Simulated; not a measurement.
# Sn: one candidate structure, part 2 of 2

Aim: relax Sn from this start, Hg type (P6/mmm, No. 191), and see where it ends.

DFT PBE, scalar-relativistic, plane waves, PAW. The steps go on from the part before.

## 4. Relaxing again on a mesh for the new cell

File input.yaml:

```yaml
crystal:
  lattice:
    - [5.4638452881, 0.0, 0.0]
    - [-2.7319226441, 4.7318288219, 0.0]
    - [0.0, 0.0, 3.2358032579]
  atoms:
    - { symbol: Sn, position: [0.3333333333, 0.6666666667, 0.5] }
    - { symbol: Sn, position: [0.0, 0.0, 0.0] }
    - { symbol: Sn, position: [0.6666666667, 0.3333333333, 0.5] }
basis:
  ecutwfc: 420
kpoints:
  mp_grid: { grid: [12, 12, 14] }
hamiltonian:
  xc: pbe
scf:
  occupations: { method: gaussian, width: 0.1 }
output:
  forces: true
  stress: true
  eigenvalues: true
relax:
  adjacent_minimum: "off"
  f_tol: 0.01
  max_steps: 80
  cell: { stress_tol: 0.05 }
```

The log of the run:

```text
Warning: RAYON_NUM_THREADS=1 ignored (pool sized by the plan → 1); use --threads N
Engine: dft, aarch64-unknown-linux-gnu
Pseudopotentials: kind: paw
Pseudopotential: Sn, paw, valence charge 14, recommended cutoff 420 eV (normal), Sn.paw
Functional definition: PBE
  parameter kappa = 0.804
  parameter beta = 0.06672455060314922
  exchange = pbe_x(kappa = kappa, mu = beta*pi^2/3)
  correlation = pbe_c(beta = beta)
Crystal: 3 atoms, lattice volume = 83.658 Å³
Basis set: ecut = 420 eV, 1661 PW (Γ), exchange–correlation on 80×80×48 points (8 copies of the dense FFT grid, shifted against one another)
Bands: 26, of which v1, the nominal top of the filled ones, is band 21 counted from 1 (20 counted from 0)
Symmetry: 24 space group operations
Space group: P6/mmm (ITA 191), of the structure as read, at distance tolerance 4.4e-5 Å
k-points: 152 of 2016
Non-local potential: Sn, projectors of the file, l = 0: 2, l = 1: 2, l = 2: 2, l = 3: 2
PAW form: soft (Blöchl's): semilocal exchange-correlation on the pseudo side does not see the compensation charge
PAW one-centre angular grid: Sn, 590 points (default); XC on 64 Gauss nodes
Initial density: superposition of atomic densities (neutral atoms: chi_scale 0, normalization atom), corrected by the library's trained network
Initial wavefunctions: pseudopotential atomic-orbital guess
Functional: x = pbe(κ = 0.804, μ = 0.2195149727645171), c = pbe(β = 0.06672455060314922)
SCF iter   1: F=—  HF=-18072.419243 eV  |F-HF|=—  |Δ(HF+E_count)|=         —  Δρ=8.81e-4  dr2=5.22e-4  ethr=1.77e-3  ⟨swp⟩=6.3  Hψ=17731  notcnv=0
preconditioner: auto → Kerker (q_TF=auto, 2.432 Å⁻¹)  [metal: Δε(μ)=0.005 eV  Ē_g=19.439 eV  σ=0.100 eV  W_gap=0.03  n_scr=26 (ndim 8)  ℏωp=26.3 eV  f_vac=0.000  D(μ)=2.46/eV (n_scr^D=14)]
SCF iter   2: F=—  HF=-18072.417239 eV  |F-HF|=—  |Δ(HF+E_count)|=   2.00e-3  Δρ=5.55e-4  dr2=2.53e-4  ethr=1.24e-6  ⟨swp⟩=2.4  Hψ=8503  notcnv=0
SCF iter   3: F=—  HF=-18072.417327 eV  |F-HF|=—  |Δ(HF+E_count)|=   8.76e-5  Δρ=2.75e-4  dr2=7.20e-5  ethr=6.02e-7  ⟨swp⟩=2.9  Hψ=6552  notcnv=0
SCF iter   4: F=—  HF=-18072.417352 eV  |F-HF|=—  |Δ(HF+E_count)|=   2.47e-5  Δρ=8.33e-5  dr2=4.71e-6  ethr=1.71e-7  ⟨swp⟩=2.3  Hψ=5605  notcnv=0
SCF iter   5: F=—  HF=-18072.417350 eV  |F-HF|=—  |Δ(HF+E_count)|=   2.04e-6  Δρ=3.55e-5  dr2=9.59e-7  ethr=1.12e-8  ⟨swp⟩=2.0  Hψ=6680  notcnv=0
SCF iter   6: F=-18072.417349 eV  HF=-18072.417349 eV  |F-HF|=3.22e-8  |Δ(HF+E_count)|=   3.59e-7  Δρ=6.84e-6  dr2=5.29e-8  ethr=2.38e-10  ⟨swp⟩=5.2  Hψ=20734  notcnv=0
SCF 1 converged in 6 iterations: F = -18072.417349 eV  dr2 = 5.29e-8
relax step   1: F+E_penalty+E_count = -18072.41734931 eV  Δ(F+E_penalty+E_count) = +0.000e0 eV  max|allowed force component| = 2.159e-17 eV/Å  Δτ_max = 0.0000 Å  P = -0.088 GPa  Ω = 83.658 Å³  (6 SCF iters, dr2 threshold 1.00e-7 eV, accepted)
Crystal: 3 atoms, lattice volume = 83.489 Å³
Initial density: handed on by an earlier stage of this run
Initial wavefunctions: those handed on with the density
iter 1 solved again at ethr=5.35e-8 eV; its pass at ethr=3.10e-3 eV (dr2=2.25e-5 eV) is discarded
SCF iter   1: F=—  HF=-18072.418954 eV  |F-HF|=—  |Δ(HF+E_count)|=         —  Δρ=1.87e-4  dr2=4.37e-5  ethr=5.35e-8  ⟨swp⟩=3.5  Hψ=23878  notcnv=0
eigensolver tolerance schedule calibrated: the retry pair's looser diagonalisation under-reported the residual by θ = 0.49 (0.10/decade); ethr = c·dr2/N_el runs at the constant in force after the calibration composes with the one it found (an armed cap, an earlier calibration), c = 9.6e-2
preconditioner: auto → Kerker (q_TF=auto, 2.433 Å⁻¹)  [metal: Δε(μ)=0.008 eV  Ē_g=19.444 eV  σ=0.100 eV  W_gap=0.04  n_scr=26 (ndim 8)  ℏωp=26.3 eV  f_vac=0.000  D(μ)=2.25/eV (n_scr^D=8)]
SCF iter   2: F=—  HF=-18072.418946 eV  |F-HF|=—  |Δ(HF+E_count)|=   7.09e-6  Δρ=1.26e-4  dr2=2.03e-5  ethr=5.35e-8  ⟨swp⟩=1.0  Hψ=3952  notcnv=0
SCF iter   3: F=-18072.418941 eV  HF=-18072.418941 eV  |F-HF|=2.31e-8  |Δ(HF+E_count)|=   5.42e-6  Δρ=1.09e-5  dr2=1.10e-7  ethr=6.88e-10  ⟨swp⟩=5.0  Hψ=19465  notcnv=0
SCF 2 converged in 3 iterations: F = -18072.418941 eV  dr2 = 1.10e-7
relax step   2: F+E_penalty+E_count = -18072.41894107 eV  Δ(F+E_penalty+E_count) = -1.592e-3 eV  max|allowed force component| = 3.392e-17 eV/Å  Δτ_max = 0.0000 Å  P = -0.008 GPa  Ω = 83.489 Å³  energy of the carried Pulay correction = +2.808e-5 eV  (3 SCF iters, dr2 threshold 3.00e-7 eV, accepted)
Crystal: 3 atoms, lattice volume = 83.750 Å³
iter 1 solved again at ethr=4.37e-7 eV; its pass at ethr=3.10e-3 eV (dr2=1.84e-4 eV) is discarded
SCF iter   1: F=—  HF=-18072.419195 eV  |F-HF|=—  |Δ(HF+E_count)|=         —  Δρ=3.44e-4  dr2=1.50e-4  ethr=4.37e-7  ⟨swp⟩=2.7  Hψ=24271  notcnv=0
preconditioner: auto → Kerker (q_TF=auto, 2.432 Å⁻¹)  [metal: Δε(μ)=0.022 eV  Ē_g=19.429 eV  σ=0.100 eV  W_gap=0.12  n_scr=26 (ndim 8)  ℏωp=26.3 eV  f_vac=0.000  D(μ)=1.94/eV (n_scr^D=8)]
SCF iter   2: F=—  HF=-18072.419173 eV  |F-HF|=—  |Δ(HF+E_count)|=   2.19e-5  Δρ=2.34e-4  dr2=7.05e-5  ethr=3.57e-7  ⟨swp⟩=1.0  Hψ=3952  notcnv=0
SCF iter   3: F=—  HF=-18072.419155 eV  |F-HF|=—  |Δ(HF+E_count)|=   1.84e-5  Δρ=2.16e-5  dr2=4.23e-7  ethr=1.68e-7  ⟨swp⟩=2.0  Hψ=4868  notcnv=0
SCF iter   4: F=-18072.419155 eV  HF=-18072.419155 eV  |F-HF|=1.92e-8  |Δ(HF+E_count)|=   1.48e-7  Δρ=6.98e-6  dr2=2.66e-8  ethr=4.12e-10  ⟨swp⟩=6.7  Hψ=17504  notcnv=0
SCF 3 converged in 4 iterations: F = -18072.419155 eV  dr2 = 2.66e-8
relax step   3: F+E_penalty+E_count = -18072.41915526 eV  Δ(F+E_penalty+E_count) = -2.142e-4 eV  max|allowed force component| = 3.701e-17 eV/Å  Δτ_max = 0.0000 Å  P = -0.159 GPa  Ω = 83.750 Å³  energy of the carried Pulay correction = -2.985e-5 eV  (4 SCF iters, dr2 threshold 1.73e-7 eV, accepted)
Crystal: 3 atoms, lattice volume = 83.409 Å³
iter 1 solved again at ethr=8.53e-8 eV; its pass at ethr=3.10e-3 eV (dr2=3.58e-5 eV) is discarded
SCF iter   1: F=—  HF=-18072.419582 eV  |F-HF|=—  |Δ(HF+E_count)|=         —  Δρ=1.26e-4  dr2=1.67e-5  ethr=8.53e-8  ⟨swp⟩=3.0  Hψ=21991  notcnv=0
preconditioner: auto → Kerker (q_TF=auto, 2.433 Å⁻¹)  [metal: Δε(μ)=0.010 eV  Ē_g=19.441 eV  σ=0.100 eV  W_gap=0.06  n_scr=26 (ndim 8)  ℏωp=26.3 eV  f_vac=0.000  D(μ)=2.02/eV (n_scr^D=8)]
SCF iter   2: F=—  HF=-18072.419579 eV  |F-HF|=—  |Δ(HF+E_count)|=   3.08e-6  Δρ=8.37e-5  dr2=7.47e-6  ethr=3.98e-8  ⟨swp⟩=1.0  Hψ=3954  notcnv=0
SCF iter   3: F=-18072.419577 eV  HF=-18072.419577 eV  |F-HF|=1.49e-8  |Δ(HF+E_count)|=   1.56e-6  Δρ=1.04e-5  dr2=1.03e-7  ethr=6.98e-10  ⟨swp⟩=4.8  Hψ=18584  notcnv=0
SCF 4 converged in 3 iterations: F = -18072.419577 eV  dr2 = 1.03e-7
relax step   4: F+E_penalty+E_count = -18072.41957748 eV  Δ(F+E_penalty+E_count) = -4.222e-4 eV  max|allowed force component| = 2.313e-17 eV/Å  Δτ_max = 0.0000 Å  P = +0.029 GPa  Ω = 83.409 Å³  energy of the carried Pulay correction = +3.825e-5 eV  (3 SCF iters, dr2 threshold 2.93e-7 eV, accepted)
Initial wavefunctions: pseudopotential atomic-orbital guess (no wavefunctions were taken with the density)
iter 1 solved again at ethr=1.53e-7 eV; its pass at ethr=3.10e-3 eV (dr2=6.43e-5 eV) is discarded
SCF iter   1: F=—  HF=-18072.419545 eV  |F-HF|=—  |Δ(HF+E_count)|=         —  Δρ=1.64e-5  dr2=1.26e-7  ethr=1.53e-7  ⟨swp⟩=3.0  Hψ=27323  notcnv=0
preconditioner: auto → Kerker (q_TF=auto, 2.433 Å⁻¹)  [metal: Δε(μ)=0.010 eV  Ē_g=19.442 eV  σ=0.100 eV  W_gap=0.06  n_scr=26 (ndim 8)  ℏωp=26.3 eV  f_vac=0.000  D(μ)=2.02/eV (n_scr^D=8)]
SCF iter   2: F=—  HF=-18072.419543 eV  |F-HF|=—  |Δ(HF+E_count)|=   2.06e-6  Δρ=9.51e-6  dr2=5.28e-8  ethr=3.01e-10  ⟨swp⟩=2.4  Hψ=7062  notcnv=0
SCF iter   3: F=—  HF=-18072.419543 eV  |F-HF|=—  |Δ(HF+E_count)|=   2.53e-8  Δρ=1.84e-6  dr2=3.25e-9  ethr=1.26e-10  ⟨swp⟩=2.0  Hψ=5007  notcnv=0
SCF iter   4: F=—  HF=-18072.419543 eV  |F-HF|=—  |Δ(HF+E_count)|=  9.50e-10  Δρ=7.94e-7  dr2=2.09e-10  ethr=7.74e-12  ⟨swp⟩=2.0  Hψ=7086  notcnv=0
SCF iter   5: F=-18072.419543 eV  HF=-18072.419543 eV  |F-HF|=0.00e0  |Δ(HF+E_count)|=  2.15e-10  Δρ=1.01e-7  dr2=5.47e-12  ethr=1.00e-12  ⟨swp⟩=7.6  Hψ=21099  notcnv=0
SCF 5 converged in 5 iterations: F = -18072.419543 eV  dr2 = 5.47e-12
relax step   5: F+E_penalty+E_count = -18072.41954321 eV  Δ(F+E_penalty+E_count) = +3.427e-5 eV  max|allowed force component| = 2.159e-17 eV/Å  Δτ_max = 0.0000 Å  P = +0.029 GPa  Ω = 83.409 Å³  stress off target by 4.10e-2 GPa  SCF on the basis re-selected at this cell (its energy is not comparable with the rows above)  (5 SCF iters)
basis re-selected at this cell: Δ(F+E_penalty+E_count) = +3.427e-5 eV, ΔP = -0.000 GPa vs the last step (what re-selecting the basis moved, of the pressure what is left beyond the Pulay correction that the steps carried, after the strain that the cell walked since its last selection, with what the two solves' SCF thresholds leave and, on support functions, any second-order correction that the steps lacked; it is no measure of the basis error at this ecutwfc). This SCF's stress stands 4.10e-2 GPa from its target on what of the cell is left free (relax.cell.stress_tol is 5.00e-2 GPa) and its largest allowed force component is 2.16e-17 eV/Å (relax.f_tol is 1.00e-2 eV/Å): within both
SCF converged after 5 iterations
Free energy (F): -18072.419543 eV
Harris-Foulkes:  -18072.419543 eV  (|F-HF|=0.00e0)
Internal energy: -18072.409457 eV  (E = F + TS)
E sigma→0 (E₀):  -18072.414500 eV
Entropy (-TS):   -0.010086 eV (-3.362 meV/atom)
Fermi energy:    10.542923 eV
--- Per-component energies (eV) ---
  E_band       = -256.370572
  E_kinetic    = 557.273626
  E_local      = -2529.294877  (includes V_loc(G=0)·N_el)
  E_nonlocal   = -98.058458
  E_hartree    = 1580.520021
  E_xc         = -1148.235722
  E_vxc        = -288.387619  (∫ρ·V_xc dr)
  E_paw        = -12404.691956  (= ΣΔE_a)
  E_vpaw       = -1058.943110  (= ΣTr[D̂ρ^β])
  E_aug_tail   = -0.000001  (compensation charges beyond the density's cutoff)
  E_ewald      = -4029.922090
  E_smearing   = -0.010086  (= −TS)
  E_closure    = 0.000000  (closes the sum)
  Σ components = -18072.419543   (vs F -18072.419543, Δ=0.00e0)
--- Forces (eV/Å), atoms counted from 1 ---
  atom   1  Sn    -0.00000000     0.00000000     0.00000000
  atom   2  Sn     0.00000000     0.00000000     0.00000000
  atom   3  Sn     0.00000000     0.00000000     0.00000000
  max |Σ_I F_I| component: 9.25e-18 eV/Å
--- Stress (GPa, compression-positive) ---
        0.040978      -0.000000       0.000000
       -0.000000       0.040978       0.000000
        0.000000       0.000000       0.005606
  P = ⅓ Tr σ = 0.0292 GPa (0.292 kbar)
--- Band table (eV; the first three rows and the last of 152) ---
  k-point 0: bands = ["-11.1698", "-11.0921", "-11.0921", "-11.0426", "-11.0426", "-11.0311", "-10.9362", "-10.9362", "-10.9262", "-10.8725", "-10.8725", "-10.8541", "-10.8541", "-10.8098", "-10.8098", "-0.4212", "4.8651", "5.1998", "8.0082", "8.0082", "8.1276", "8.1276", "13.6638", "17.1559", "18.2614", "18.2614"]
  k-point 1: bands = ["-11.1603", "-11.0927", "-11.0927", "-11.0467", "-11.0467", "-11.0224", "-10.9360", "-10.9360", "-10.9166", "-10.8748", "-10.8748", "-10.8529", "-10.8529", "-10.8126", "-10.8126", "-0.3475", "4.9177", "5.2688", "8.0755", "8.0755", "8.2060", "8.2060", "12.7859", "17.7395", "17.8590", "18.1308"]
  k-point 2: bands = ["-11.1338", "-11.0945", "-11.0945", "-11.0582", "-11.0582", "-10.9982", "-10.9355", "-10.9355", "-10.8896", "-10.8813", "-10.8813", "-10.8498", "-10.8498", "-10.8202", "-10.8202", "-0.1265", "5.0665", "5.4760", "8.2739", "8.2739", "8.4396", "8.4396", "11.2511", "16.2599", "16.3814", "17.5917"]
  k-point 151: bands = ["-11.1081", "-11.1081", "-11.0868", "-11.0868", "-11.0053", "-11.0009", "-10.9253", "-10.9202", "-10.9202", "-10.9048", "-10.9048", "-10.8633", "-10.7720", "-10.7547", "-10.7547", "4.5391", "4.5391", "4.8835", "6.4263", "7.2463", "7.2463", "11.8790", "12.9849", "12.9849", "13.1484", "13.1484"]
--- Relaxed structure (4 steps of the walk, 4 accepted, 1 SCFs on fresh bases) ---
  F+E_penalty+E_count = -18072.41954321 eV   max|allowed force component| = 2.159e-17 eV/Å   (the final SCF, on the basis selected at the relaxed cell)
  cell:  # Å, volume = 83.4087 Å³
    - [5.42730650230183, 2.8674545434969115e-11, 0.0]
    - [-2.7136532511757476, 4.700185305103514, 0.0]
    - [0.0, 0.0, 3.26972937971842]
  atoms:
    - { symbol: Sn, position: [0.33333333333333326, 0.6666666666666665, 0.49999999999999994] }
    - { symbol: Sn, position: [-6.307260018634722e-35, 1.5828399216582278e-35, 0.0] }
    - { symbol: Sn, position: [0.6666666666666665, 0.3333333333333333, 0.49999999999999994] }
```

Wall time 82 s (1 thread of an Arm CPU, shared host); peak memory 0.52 GiB.

The steps of the relaxation:

| step | E - E(step 1) (eV/cell) | largest force component (eV/Å) | pressure (GPa) | volume (Å³) |
| --- | --- | --- | --- | --- |
| 1 | 0.0000 | 0.0000 | -0.09 | 83.66 |
| 2 | -0.0016 | 0.0000 | -0.01 | 83.49 |
| 3 | -0.0018 | 0.0000 | -0.16 | 83.75 |
| 4 | -0.0022 | 0.0000 | 0.03 | 83.41 |
| 5 | -0.0022 | 0.0000 | 0.03 | 83.41 |

Step 1 is the start. Step 5 repeats the geometry before it on a plane-wave basis chosen anew for that cell, so its energy need not be comparable with the rows above.

|  | before | after | change |
| --- | --- | --- | --- |
| a (Å) | 5.464 | 5.427 | -0.7 % |
| b (Å) | 5.464 | 5.427 | -0.7 % |
| c (Å) | 3.236 | 3.270 | +1.0 % |
| volume (Å³/atom) | 27.89 | 27.80 | -0.3 % |
| shortest distance (Å) | 3.155 | 3.133 | -0.7 % |
| space group (0.01 Å) | P6/mmm | P6/mmm | same |

The run keeps the 24 symmetry operations of the start, so it could not have lowered the symmetry.

## 5. Results

What follows sums up all 2 parts. Changes of volume or cell count from the first structure of part 1.

```
       quantity                                                                       value
           cell  a = 5.427 Å, b = 5.427 Å, c = 3.270 Å, α = 90.00°, β = 90.00°, γ = 120.00°
    space group                                                            P6/mmm (No. 191)
         volume                                                               27.80 Å³/atom
gap on the mesh                                                                none (metal)
```

What this shows: The space group stayed P6/mmm, and from the first guess the volume went from 34.01 to 27.80 Å³/atom.
